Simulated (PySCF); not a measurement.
# Ways to converge the SCF of GeS

Do solver options change the result for GeS, or only the number of cycles?

The runs use PySCF 2.14.0; each script names its method and basis.

2 further runs of the same task are left out: 2 that didn't finish.

## 1. The starting structure

GeS: 2 atoms, charge 0, spin multiplicity 1.

Bond lengths: Ge1–S2 2.145 Å.

## 2. Base script

input.py

```python
from pyscf import gto, scf, mp

mol = gto.M(
    atom='Ge 0 0 0; S 0 0 2.145',
    basis='6-31g',
    charge=0,
    spin=0,
    verbose=4,
)
mf = scf.UHF(mol)
mf.kernel()
mp.MP2(mf, frozen=14).kernel()
mf.dip_moment()
print('orbital energies (hartree):', [e[max(0, n-3):n+3].round(4) for e, n in zip(mf.mo_energy, mol.nelec)])
```

Launch:

```
python input.py
```

The log of this run is left out.

Base result: E(SCF) = -2472.536535 Eh, 10 cycles, E(MP2) − E(SCF) = -0.26321 Eh, μ = 4.28 D (of the SCF density).

The bond length is a typed value, not an optimised one.

## 3. DIIS space 20

Edit 1 changes DIIS space: default → 20.

input.py: that of step 2 with these lines changed.

```diff
@@ -10,2 +10,3 @@
 mf = scf.UHF(mol)
+mf.diis_space = 20
 mf.kernel()
```

Launch:

```
python input.py
```

The log of the run:

```text
PySCF version 2.14.0

[INPUT] verbose = 4
[INPUT] num. atoms = 2
[INPUT] num. electrons = 48
[INPUT] charge = 0
[INPUT] spin (= nelec alpha-beta = 2S) = 0
[INPUT] symmetry False subgroup None
[INPUT] Mole.unit = angstrom
[INPUT] Symbol           X                Y                Z      unit          X                Y                Z       unit  Magmom
[INPUT]  1 Ge     0.000000000000   0.000000000000   0.000000000000 AA    0.000000000000   0.000000000000   0.000000000000 Bohr   0.0
[INPUT]  2 S      0.000000000000   0.000000000000   2.145000000000 AA    0.000000000000   0.000000000000   4.053462537192 Bohr   0.0

nuclear repulsion = 126.311763165986
number of shells = 18
number of NR pGTOs = 136
number of NR cGTOs = 40
basis = 6-31g
ecp = {}

******** <class 'pyscf.scf.uhf.UHF'> ********
method = UHF
initial guess = minao
damping factor = 0
level_shift factor = 0
DIIS = <class 'pyscf.scf.diis.CDIIS'>
diis_start_cycle = 1
diis_space = 20
diis_damp = 0
SCF conv_tol = 1e-09
SCF conv_tol_grad = None
SCF max_cycles = 50
direct_scf = True
direct_scf_tol = 1e-13
number electrons alpha = 24  beta = 24
Set gradient conv threshold to 3.16228e-05
init E= -2471.72088829434
[... the frontier-level lines of each cycle are left out ...]
cycle= 1 E= -2472.4489978566  delta_E= -0.728  |g|= 0.28  |ddm|= 1.12
cycle= 2 E= -2472.43314510973  delta_E= 0.0159  |g|= 0.362  |ddm|= 0.966
cycle= 3 E= -2472.53621208381  delta_E= -0.103  |g|= 0.0214  |ddm|= 0.478
cycle= 4 E= -2472.53647654504  delta_E= -0.000264  |g|= 0.00735  |ddm|= 0.037
cycle= 5 E= -2472.53652721343  delta_E= -5.07e-05  |g|= 0.00203  |ddm|= 0.0213
cycle= 6 E= -2472.53653329018  delta_E= -6.08e-06  |g|= 0.000904  |ddm|= 0.00602
cycle= 7 E= -2472.53653520071  delta_E= -1.91e-06  |g|= 0.000284  |ddm|= 0.00366
cycle= 8 E= -2472.53653548937  delta_E= -2.89e-07  |g|= 2.79e-05  |ddm|= 0.00195
cycle= 9 E= -2472.53653549179  delta_E= -2.42e-09  |g|= 1.11e-05  |ddm|= 0.000171
cycle= 10 E= -2472.53653549247  delta_E= -6.85e-10  |g|= 1.01e-05  |ddm|= 4.48e-05
Extra cycle  E= -2472.53653549294  delta_E= -4.72e-10  |g|= 9.94e-06  |ddm|= 2.86e-05
converged SCF energy = -2472.53653549294  <S^2> = 3.0202615e-06  2S+1 = 1.000006

******** <class 'pyscf.mp.ump2.UMP2'> ********
nocc = (np.int64(10), np.int64(10)), nmo = (26, 26)
frozen orbitals 14
E(UMP2) = -2472.79974888652  E_corr = -0.263213393577602
E(SCS-UMP2) = -2472.78006349455  E_corr = -0.243528001607352
E_corr(same-spin) = -0.0834554661758886
E_corr(oppo-spin) = -0.179757927401713
Dipole moment(X, Y, Z, Debye): -0.00000, -0.00000, -4.27945
orbital energies (hartree): [array([-0.3771, -0.3645, -0.3645, -0.0056, -0.0056,  0.1107]), array([-0.3771, -0.3648, -0.3648, -0.0055, -0.0055,  0.1107])]
```

Wall time 0.95 s (1 thread, shared host).

Result: E(SCF) = -2472.536535 Eh (no change), 10 cycles, E(MP2) − E(SCF) = -0.26321 Eh, μ = 4.28 D (of the SCF density).

## 4. Initial guess random

Edit 2 changes initial guess: minao → random.

input.py: that of step 2 with these lines changed.

```diff
@@ -10,2 +10,3 @@
 mf = scf.UHF(mol)
+mf.init_guess = 'random'
 mf.kernel()
```

Launch:

```
python input.py
```

The log of the run:

```text
PySCF version 2.14.0

[INPUT] verbose = 4
[INPUT] num. atoms = 2
[INPUT] num. electrons = 48
[INPUT] charge = 0
[INPUT] spin (= nelec alpha-beta = 2S) = 0
[INPUT] symmetry False subgroup None
[INPUT] Mole.unit = angstrom
[INPUT] Symbol           X                Y                Z      unit          X                Y                Z       unit  Magmom
[INPUT]  1 Ge     0.000000000000   0.000000000000   0.000000000000 AA    0.000000000000   0.000000000000   0.000000000000 Bohr   0.0
[INPUT]  2 S      0.000000000000   0.000000000000   2.145000000000 AA    0.000000000000   0.000000000000   4.053462537192 Bohr   0.0

nuclear repulsion = 126.311763165986
number of shells = 18
number of NR pGTOs = 136
number of NR cGTOs = 40
basis = 6-31g
ecp = {}

******** <class 'pyscf.scf.uhf.UHF'> ********
method = UHF
initial guess = random
damping factor = 0
level_shift factor = 0
DIIS = <class 'pyscf.scf.diis.CDIIS'>
diis_start_cycle = 1
diis_space = 8
diis_damp = 0
SCF conv_tol = 1e-09
SCF conv_tol_grad = None
SCF max_cycles = 50
direct_scf = True
direct_scf_tol = 1e-13
number electrons alpha = 24  beta = 24
Set gradient conv threshold to 3.16228e-05
init E= -2471.72088829434
[... the frontier-level lines of each cycle are left out ...]
cycle= 1 E= -2472.4489978566  delta_E= -0.728  |g|= 0.28  |ddm|= 1.12
cycle= 2 E= -2472.43314510973  delta_E= 0.0159  |g|= 0.362  |ddm|= 0.966
cycle= 3 E= -2472.53621208381  delta_E= -0.103  |g|= 0.0214  |ddm|= 0.478
cycle= 4 E= -2472.53647654504  delta_E= -0.000264  |g|= 0.00735  |ddm|= 0.037
cycle= 5 E= -2472.53652721343  delta_E= -5.07e-05  |g|= 0.00203  |ddm|= 0.0213
cycle= 6 E= -2472.53653329018  delta_E= -6.08e-06  |g|= 0.000904  |ddm|= 0.00602
cycle= 7 E= -2472.53653520071  delta_E= -1.91e-06  |g|= 0.000284  |ddm|= 0.00366
cycle= 8 E= -2472.53653548937  delta_E= -2.89e-07  |g|= 2.79e-05  |ddm|= 0.00195
cycle= 9 E= -2472.53653549179  delta_E= -2.42e-09  |g|= 1.11e-05  |ddm|= 0.000171
cycle= 10 E= -2472.53653549245  delta_E= -6.68e-10  |g|= 1.01e-05  |ddm|= 4.37e-05
Extra cycle  E= -2472.53653549293  delta_E= -4.77e-10  |g|= 9.94e-06  |ddm|= 2.86e-05
converged SCF energy = -2472.53653549293  <S^2> = 3.0236384e-06  2S+1 = 1.000006

******** <class 'pyscf.mp.ump2.UMP2'> ********
nocc = (np.int64(10), np.int64(10)), nmo = (26, 26)
frozen orbitals 14
E(UMP2) = -2472.79974892921  E_corr = -0.26321343627572
E(SCS-UMP2) = -2472.78006353381  E_corr = -0.243528040878683
E_corr(same-spin) = -0.0834554799832866
E_corr(oppo-spin) = -0.179757956292434
Dipole moment(X, Y, Z, Debye): -0.00000,  0.00000, -4.27944
orbital energies (hartree): [array([-0.3771, -0.3645, -0.3645, -0.0056, -0.0056,  0.1107]), array([-0.3771, -0.3648, -0.3648, -0.0055, -0.0055,  0.1107])]
```

It took 0.97 s on 1 thread, shared host.

Result: E(SCF) = -2472.536535 Eh (no change), 10 cycles, E(MP2) − E(SCF) = -0.26321 Eh, μ = 4.28 D (of the SCF density).

## 5. Point-group symmetry on

Edit 3 changes point-group symmetry: off → on.

input.py: that of step 2 with these lines changed.

```diff
@@ -7,2 +7,3 @@
     spin=0,
+    symmetry=True,
     verbose=4,
```

Launch:

```
python input.py
```

The log of the run:

```text
[lines on the frontier levels of each cycle are left out]
PySCF version 2.14.0

[INPUT] verbose = 4
[INPUT] num. atoms = 2
[INPUT] num. electrons = 48
[INPUT] charge = 0
[INPUT] spin (= nelec alpha-beta = 2S) = 0
[INPUT] symmetry True subgroup None
[INPUT] Mole.unit = angstrom
[INPUT] Symbol           X                Y                Z      unit          X                Y                Z       unit  Magmom
[INPUT]  1 Ge     0.000000000000   0.000000000000   0.000000000000 AA    0.000000000000   0.000000000000   0.000000000000 Bohr   0.0
[INPUT]  2 S      0.000000000000   0.000000000000   2.145000000000 AA    0.000000000000   0.000000000000   4.053462537192 Bohr   0.0

nuclear repulsion = 126.311763165986
point group symmetry = Coov
symmetry origin: [0.         0.         1.35115418]
symmetry axis x: [1. 0. 0.]
symmetry axis y: [0. 1. 0.]
symmetry axis z: [0. 0. 1.]
num. orbitals of irrep A1 = 18
num. orbitals of irrep E1x = 9
num. orbitals of irrep E1y = 9
num. orbitals of irrep E2x = 2
num. orbitals of irrep E2y = 2
number of shells = 18
number of NR pGTOs = 136
number of NR cGTOs = 40
basis = 6-31g
ecp = {}

******** <class 'pyscf.scf.uhf_symm.SymAdaptedUHF'> ********
method = SymAdaptedUHF
initial guess = minao
damping factor = 0
level_shift factor = 0
DIIS = <class 'pyscf.scf.diis.CDIIS'>
diis_start_cycle = 1
diis_space = 8
diis_damp = 0
SCF conv_tol = 1e-09
SCF conv_tol_grad = None
SCF max_cycles = 50
direct_scf = True
direct_scf_tol = 1e-13
number electrons alpha = 24  beta = 24
Freeze 0 electrons in irreps []
    48 free electrons in irreps A1 E1x E1y E2x E2y
Set gradient conv threshold to 3.16228e-05
init E= -2471.72088829434
cycle= 1 E= -2472.4489978566  delta_E= -0.728  |g|= 0.28  |ddm|= 1.12
cycle= 2 E= -2472.43314510973  delta_E= 0.0159  |g|= 0.362  |ddm|= 0.966
cycle= 3 E= -2472.53621208381  delta_E= -0.103  |g|= 0.0214  |ddm|= 0.478
cycle= 4 E= -2472.53647654504  delta_E= -0.000264  |g|= 0.00735  |ddm|= 0.037
cycle= 5 E= -2472.53652721343  delta_E= -5.07e-05  |g|= 0.00203  |ddm|= 0.0213
cycle= 6 E= -2472.53653329018  delta_E= -6.08e-06  |g|= 0.000904  |ddm|= 0.00602
cycle= 7 E= -2472.53653520071  delta_E= -1.91e-06  |g|= 0.000284  |ddm|= 0.00366
cycle= 8 E= -2472.53653548937  delta_E= -2.89e-07  |g|= 2.79e-05  |ddm|= 0.00195
cycle= 9 E= -2472.53653549179  delta_E= -2.42e-09  |g|= 1.11e-05  |ddm|= 0.000171
cycle= 10 E= -2472.53653549246  delta_E= -6.68e-10  |g|= 1.01e-05  |ddm|= 4.37e-05
Extra cycle  E= -2472.53653549293  delta_E= -4.77e-10  |g|= 9.94e-06  |ddm|= 2.86e-05
converged SCF energy = -2472.53653549293  <S^2> = 3.0236384e-06  2S+1 = 1.000006

******** <class 'pyscf.mp.ump2.UMP2'> ********
nocc = (np.int64(10), np.int64(10)), nmo = (26, 26)
frozen orbitals 14
E(UMP2) = -2472.79974892921  E_corr = -0.26321343627572
E(SCS-UMP2) = -2472.78006353381  E_corr = -0.243528040878683
E_corr(same-spin) = -0.0834554799832863
E_corr(oppo-spin) = -0.179757956292434
Dipole moment(X, Y, Z, Debye):  0.00000,  0.00000, -4.27944
orbital energies (hartree): [array([-0.3771, -0.3645, -0.3645, -0.0056, -0.0056,  0.1107]), array([-0.3771, -0.3648, -0.3648, -0.0055, -0.0055,  0.1107])]
```

Run time: 0.97 s. Hardware: 1 thread, shared host.

Outcome: E(SCF) = -2472.536535 Eh (no change), 10 cycles, E(MP2) − E(SCF) = -0.26321 Eh, μ = 4.28 D (of the SCF density).

## 6. Comparison

```tsv
run	E(SCF) (hartree)	from base (eV)	cycles	gap (eV)	SCF dipole (D)	after the SCF
base	-2472.536535	0	10	9.77	4.28	MP2 correlation -7.162 eV, core frozen
DIIS space 20	-2472.536535	0.0000	10	9.77	4.28	MP2 correlation -7.162 eV, core frozen
initial guess random	-2472.536535	0.0000	10	9.77	4.28	MP2 correlation -7.162 eV, core frozen
point-group symmetry on	-2472.536535	0.0000	10	9.77	4.28	MP2 correlation -7.162 eV, core frozen
```

Wall time on 1 thread, shared host, start-up included: base 1 s; DIIS space 20 0.95 s; initial guess random 0.97 s; point-group symmetry on 0.97 s.

Distance from each run's final energy (log10 hartree) by cycle:

```tsv
run	cycle 1	cycle 2	cycle 3	cycle 5	cycle 8	cycle 12
base	-1.1	-1.0	-3.5	-5.1	-8.4	done
DIIS space 20	-1.1	-1.0	-3.5	-5.1	-8.4	done
initial guess random	-1.1	-1.0	-3.5	-5.1	-8.4	done
point-group symmetry on	-1.1	-1.0	-3.5	-5.1	-8.4	done
```

With DIIS space 20 or initial guess random or point-group symmetry on the SCF ends at the base energy. PySCF falls back to minao for a guess that it doesn't know or can't read, so that run repeats the base. With DIIS space 20, initial guess random, point-group symmetry on the path hardly changes: 10 cycles against 10.
